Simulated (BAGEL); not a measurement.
# A workflow on AlSiNH6O (SMILES O[SiH2][NH][AlH2])

Aim: a single-point energy (HF/def2-SVP), then a single-point energy (NEVPT2(2,2)/def2-SVP), then a single-point energy (CASPT2(2,2)/def2-SVP) of AlSiNH6O. 

The results are computed with BAGEL 1.2.2.

1 further run of the same task is left out (set aside as unsound or not needed).

## (1) Starting point

AlSiNH6O: 10 atoms, total charge 0, spin state singlet. SMILES: `O[SiH2][NH][AlH2]`. One bond was lengthened or shortened from a relaxed shape.

Bond lengths: O1–Si2 1.650 Å, Si2–N3 1.711 Å, N3–Al4 1.785 Å, O1–H5 0.958 Å, Si2–H6 1.263 Å, Si2–H7 1.491 Å, N3–H8 1.013 Å, Al4–H9 1.580 Å, Al4–H10 1.583 Å. Some angles: O1–Si2–N3 109.6°, Si2–N3–Al4 128.8°, O1–Si2–H6 111.3°, O1–Si2–H7 107.7°, N3–Si2–H6 106.5°, N3–Si2–H7 112.1°, Si2–O1–H5 117.1°, Si2–N3–H8 114.7°, Al4–N3–H8 116.5°, N3–Al4–H9 118.3°.

## (2) A single-point energy at HF/def2-SVP (density fitting with svp-jkfit) (run 1)

The input, calc.json:

```json
{ "bagel": [

{
  "title": "molecule",
  "basis": "svp",
  "df_basis": "svp-jkfit",
  "angstrom": true,
  "geometry": [
    { "atom": "O", "xyz": [   -1.880949,   -0.518290,   -0.934667 ] },
    { "atom": "Si", "xyz": [   -0.640149,    0.549410,   -0.729767 ] },
    { "atom": "N", "xyz": [    0.629751,   -0.206790,    0.131433 ] },
    { "atom": "Al", "xyz": [    1.169751,    0.080710,    1.808133 ] },
    { "atom": "H", "xyz": [   -2.463349,   -0.372390,   -1.681267 ] },
    { "atom": "H", "xyz": [   -1.000200,    1.543800,   -0.039500 ] },
    { "atom": "H", "xyz": [   -0.206349,    1.006810,   -2.081367 ] },
    { "atom": "H", "xyz": [    1.095851,   -0.952290,   -0.371167 ] },
    { "atom": "H", "xyz": [    0.444851,    1.206110,    2.647033 ] },
    { "atom": "H", "xyz": [    2.361851,   -0.808690,    2.350533 ] }
  ]
},
{ "title": "hf" },
{ "title": "print", "file": "orbitals.molden", "orbitals": true }

]}
```

Command:

```
$ BAGEL_NUM_THREADS=1 BAGEL calc.json > calc.out
```

The program printed:

```text
* using 1 threads per process

  ===============================================================
  ===============================================================

  *** Geometry ***

  { "atom" : "O", "xyz" : [     -3.554478,     -0.979426,     -1.766265 ] },
  { "atom" : "Si", "xyz" : [     -1.209706,      1.038234,     -1.379060 ] },
  { "atom" : "N", "xyz" : [      1.190057,     -0.390776,      0.248372 ] },
  { "atom" : "Al", "xyz" : [      2.210509,      0.152520,      3.416876 ] },
  { "atom" : "H", "xyz" : [     -4.655055,     -0.703715,     -3.177134 ] },
  { "atom" : "H", "xyz" : [     -1.890104,      2.917359,     -0.074644 ] },
  { "atom" : "H", "xyz" : [     -0.389943,      1.902595,     -3.933214 ] },
  { "atom" : "H", "xyz" : [      2.070858,     -1.799567,     -0.701404 ] },
  { "atom" : "H", "xyz" : [      0.840647,      2.279218,      5.002167 ] },
  { "atom" : "H", "xyz" : [      4.463252,     -1.528203,      4.441864 ] },

  Number of auxiliary basis functions:      518

  Since a DF basis is specified, we compute 2- and 3-index integrals:
    o Being stored without compression. Storage requirement is 0.037 GB

  Number of basis functions:       94
  Number of electrons      :       48

    * METHOD: MOLECULE                             0.29

  *** RHF ***

  === Nuclear Repulsion ===
   208.9362738723

      * DIIS with orbital gradients will be used.

  === RHF iteration (svp) ===
      0       -663.19109866          0.02012703           0.10
      1       -663.35887668          0.01344743           0.09
      2       -663.45896495          0.00118157           0.10
      3       -663.46044970          0.00016833           0.09
      4       -663.46047519          0.00006103           0.10
      5       -663.46047826          0.00002095           0.10
      6       -663.46047864          0.00000518           0.10
      7       -663.46047867          0.00000150           0.09
      8       -663.46047868          0.00000049           0.09
      9       -663.46047868          0.00000022           0.09
     10       -663.46047868          0.00000006           0.10
     11       -663.46047868          0.00000002           0.09
     12       -663.46047868          0.00000001           0.09
    * SCF iteration converged.

    * Permanent dipole moment:
           (   -0.002517,    -0.093966,     0.500165) a.u.

    * METHOD: HF                                   1.47

    * METHOD: PRINT                                0.02

  ===============================================================
```

Wall time 1.9 s (1 thread of Arm Neoverse V1, shared host); peak memory 0.14 GiB.

## (3) A single-point energy at NEVPT2(2,2)/def2-SVP (density fitting with svp-jkfit) (run 2)

The input, job.json:

```json
{ "bagel" : [

{
  "title" : "molecule",
  "basis" : "svp",
  "df_basis" : "svp-jkfit",
  "angstrom" : true,
  "geometry" : [
    { "atom" : "O", "xyz" : [      -1.880949,      -0.518290,      -0.934667 ] },
    { "atom" : "Si", "xyz" : [      -0.640149,       0.549410,      -0.729767 ] },
    { "atom" : "N", "xyz" : [       0.629751,      -0.206790,       0.131433 ] },
    { "atom" : "Al", "xyz" : [       1.169751,       0.080710,       1.808133 ] },
    { "atom" : "H", "xyz" : [      -2.463349,      -0.372390,      -1.681267 ] },
    { "atom" : "H", "xyz" : [      -1.000200,       1.543800,      -0.039500 ] },
    { "atom" : "H", "xyz" : [      -0.206349,       1.006810,      -2.081367 ] },
    { "atom" : "H", "xyz" : [       1.095851,      -0.952290,      -0.371167 ] },
    { "atom" : "H", "xyz" : [       0.444851,       1.206110,       2.647033 ] },
    { "atom" : "H", "xyz" : [       2.361851,      -0.808690,       2.350533 ] }
  ]
},

{ "title" : "hf" },

{ "title" : "casscf", "nstate" : 1, "nact" : 2, "nclosed" : 23, "active" : [15, 35], "maxiter" : 200, "natocc" : true },

{ "title" : "nevpt2", "nstate" : 1, "nact" : 2, "nclosed" : 23, "active" : [15, 35], "maxiter" : 200, "natocc" : true, "ncore" : 12 },

{ "title" : "print", "file" : "orbitals.molden", "orbitals" : true }

]}
```

Command:

```
$ BAGEL_NUM_THREADS=1 BAGEL job.json > job.out
```

The program printed:

```text
* using 1 threads per process

  ===============================================================
  ===============================================================

  *** Geometry ***

  { "atom" : "O", "xyz" : [     -3.554478,     -0.979426,     -1.766265 ] },
  { "atom" : "Si", "xyz" : [     -1.209706,      1.038234,     -1.379060 ] },
  { "atom" : "N", "xyz" : [      1.190057,     -0.390776,      0.248372 ] },
[... 6 lines of this table left out ...]
  { "atom" : "H", "xyz" : [      4.463252,     -1.528203,      4.441864 ] },

  Number of auxiliary basis functions:      518

  Since a DF basis is specified, we compute 2- and 3-index integrals:
    o Being stored without compression. Storage requirement is 0.037 GB

[... 18 lines left out ...]
    * SCF iteration converged.
[... 1 line left out ...]
    * Permanent dipole moment:
[... 27 lines left out ...]
    * Second-order optimization converged. *
[... 1 line left out ...]
     guess   0:   closed 1.                   open ..

  === FCI iteration ===

      0  0      -663.46034353     9.43e-02      0.00
      1  0      -663.47568981     1.87e-03      0.00
      2  0 *    -663.47570031     3.20e-16      0.00

     * ci vector, state   0, <S^2> = 0.0000
       2.     0.9967003222
       .2    -0.0811693762

    * METHOD: CASSCF                               9.79

    * freezing 12 orbitals

  === DF-NEVPT2 calculation ===

    * 3-index integral transformation done
    * assembly done

      NEVPT2 correlation energy:   -0.5010075328      0.22

          (+0)     -0.4155640793
          (+0)'    -0.0410325569
          (+1)     -0.0057941832
          (+1)'    -0.0000000000
          (+2)     -0.0003276622
          (-1)     -0.0329760511
          (-1)'     0.0000000000
          (-2)     -0.0053130000

      NEVPT2 total energy:       -663.9767078423

    * METHOD: NEVPT2                               0.40

    * METHOD: PRINT                                0.02

  ===============================================================
```

Wall time 12 s (1 thread of Arm Neoverse V1, shared host); peak memory 0.14 GiB.

## (4) The energy at CASPT2(2,2)/def2-SVP (density fitting with svp-jkfit) (run 3)

The input, job.json:

```json
{ "bagel": [

{
  "title": "molecule",
  "basis": "svp",
  "df_basis": "svp-jkfit",
  "angstrom": "true",
  "geometry": [
    { "atom": "O", "xyz": [      -1.880949,      -0.518290,      -0.934667 ] },
    { "atom": "Si", "xyz": [      -0.640149,       0.549410,      -0.729767 ] },
    { "atom": "N", "xyz": [       0.629751,      -0.206790,       0.131433 ] },
    { "atom": "Al", "xyz": [       1.169751,       0.080710,       1.808133 ] },
    { "atom": "H", "xyz": [      -2.463349,      -0.372390,      -1.681267 ] },
    { "atom": "H", "xyz": [      -1.000200,       1.543800,      -0.039500 ] },
    { "atom": "H", "xyz": [      -0.206349,       1.006810,      -2.081367 ] },
    { "atom": "H", "xyz": [       1.095851,      -0.952290,      -0.371167 ] },
    { "atom": "H", "xyz": [       0.444851,       1.206110,       2.647033 ] },
    { "atom": "H", "xyz": [       2.361851,      -0.808690,       2.350533 ] }
  ]
},

{ "title": "hf" },

{ "title": "casscf", "nstate": 1, "nact": 2, "nclosed": 23, "active": [15, 35], "maxiter": 200, "natocc": "true" },

{ "title": "print", "file": "orbitals.molden", "orbitals": "true" },

{ "title": "smith", "method": "caspt2", "ms": "true", "xms": "true", "sssr": "true", "shift": 0.2, "shift_imag": "true", "ncore": 12 }

]}
```

Command:

```
$ BAGEL_NUM_THREADS=1 BAGEL job.json > job.out
```

The program printed:

```text
* using 1 threads per process

  ===============================================================
  ===============================================================

  *** Geometry ***

  { "atom" : "O", "xyz" : [     -3.554478,     -0.979426,     -1.766265 ] },
  { "atom" : "Si", "xyz" : [     -1.209706,      1.038234,     -1.379060 ] },
  { "atom" : "N", "xyz" : [      1.190057,     -0.390776,      0.248372 ] },
[... 6 lines of this table left out ...]
  { "atom" : "H", "xyz" : [      4.463252,     -1.528203,      4.441864 ] },

  Number of auxiliary basis functions:      518

  Since a DF basis is specified, we compute 2- and 3-index integrals:
    o Being stored without compression. Storage requirement is 0.037 GB

[... 18 lines left out ...]
    * SCF iteration converged.
[... 1 line left out ...]
    * Permanent dipole moment:
[... 27 lines left out ...]
    * Second-order optimization converged. *
[... 9 lines left out ...]
     * ci vector, state   0, <S^2> = 0.0000
[... 16 lines left out ...]
    * Zeroth order energy : state  0       -1.4805471780
[... 4 lines left out ...]
       #      aibj      arbs      arbi      airj      risj      airs      arst      rist         Etot      error   time
[... 10 lines left out ...]
      ------------------------------------------------------------------------------------------------------------------

    * CASPT2 energy : state  0     -663.9794211151
        w/o shift correction       -663.9770130832
        reference weight              0.8622129690

    * METHOD: SMITH                                0.99

  ===============================================================
```

It took 13 s on 1 thread of Arm Neoverse V1, shared host; peak memory 0.23 GiB.

## (5) Results

| quantity | value |
| --- | --- |
| run 1, HF/def2-SVP: total energy | -663.46048 Eh |
| run 1, HF/def2-SVP: dipole moment | 1.29 D |
| run 1, HF/def2-SVP: HOMO energy | -11.16 eV |
| run 1, HF/def2-SVP: LUMO energy | 2.02 eV |
| run 1, HF/def2-SVP: HOMO–LUMO gap | 13.18 eV |
| run 2, NEVPT2(2,2)/def2-SVP: total energy | -663.97671 Eh |
| run 3, CASPT2(2,2)/def2-SVP: total energy | -663.97942 Eh |
